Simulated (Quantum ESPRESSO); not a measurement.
**FeSi2 (Linzhiite): single point with PBEsol**

The system is FeSi2 (Linzhiite).

```
Fe Si
1.0
     2.68400    0.00000    0.00000
     0.00000    2.68400    0.00000
     0.00000    0.00000    5.12800
Fe Si
1 2
Direct
  0.00000 0.00000 0.00000
  0.50000 0.50000 0.73000
  0.50000 0.50000 0.27000
```

| Quantity | Value |
| --- | --- |
| Program | Quantum ESPRESSO 7.5 |
| Task | single point |
| Functional | PBEsol |
| Potentials or basis | GBRV 1.5 PBEsol |
| Cutoff | 762 eV |
| Density cutoff | 6095 eV |
| k mesh | 10 × 10 × 5 |
| Occupations | fermi-dirac, width 0.05 eV |
| Spin | collinear spin, ferromagnetic start |
| Starting moments | [3.0, 0.0, 0.0] μB |
| Mixing beta | 0.3 |
| Most SCF iterations | 120 |
| SCF threshold | 6e-10 Ry |

```
Pressure                                              : -1.6 GPa
Largest force                                         : 0.253 eV/Å
Band gap on the k mesh                                : none (metal or under the smearing width)
Net moment                                            : 0.00 μB per cell
Absolute moment                                       : 0.00 μB per cell
Valence electrons inside the program's atomic spheres : Fe 14.44; Si 1.84
```

Forces on the atoms (eV/Å):
```
Fe   0.000  0.000  0.000
Si   0.000  0.000 -0.253
Si   0.000  0.000  0.253
```

Stress tensor (GPa, compression positive):
```
-1.05  0.00  0.00
 0.00 -1.05  0.00
 0.00  0.00 -2.81
```

Levels at points of the mesh, in eV from the Fermi level:
Spin up:
```
             k point  band 8  band 9  band 10  band 11  band 12  band 13  band 14  band 15  band 16  band 17
  (0.00, 0.00, 0.00)   -3.63   -1.67    -1.54    -1.54    -0.66     4.53     4.53     6.41     7.17     8.01
 (0.00, -0.50, 0.00)   -4.47   -3.85    -3.21    -2.12    -1.12     0.11     1.44     2.29     7.89     8.60
(-0.50, -0.50, 0.00)   -4.47   -4.47    -3.20    -2.28     0.17     0.40     2.59     2.97     2.97     3.46
```
Spin down:
```tsv
k point	band 9	band 10	band 11	band 12	band 13	band 14	band 15	band 16
(0.00, 0.00, 0.00)	-1.67	-1.54	-1.54	-0.66	4.53	4.53	6.41	7.17
(0.00, -0.50, 0.00)	-3.85	-3.21	-2.12	-1.12	0.11	1.44	2.29	7.89
(-0.50, -0.50, 0.00)	-4.47	-3.20	-2.28	0.17	0.40	2.59	2.97	2.97
```

Run time: 52 s on 2 MPI ranks on Intel(R) Xeon(R) 6975P-C (Granite Rapids), with other jobs on the host, peak memory 0.32 GiB a rank.

Caveat: the starting moments collapsed, and a magnetic state may lie lower.
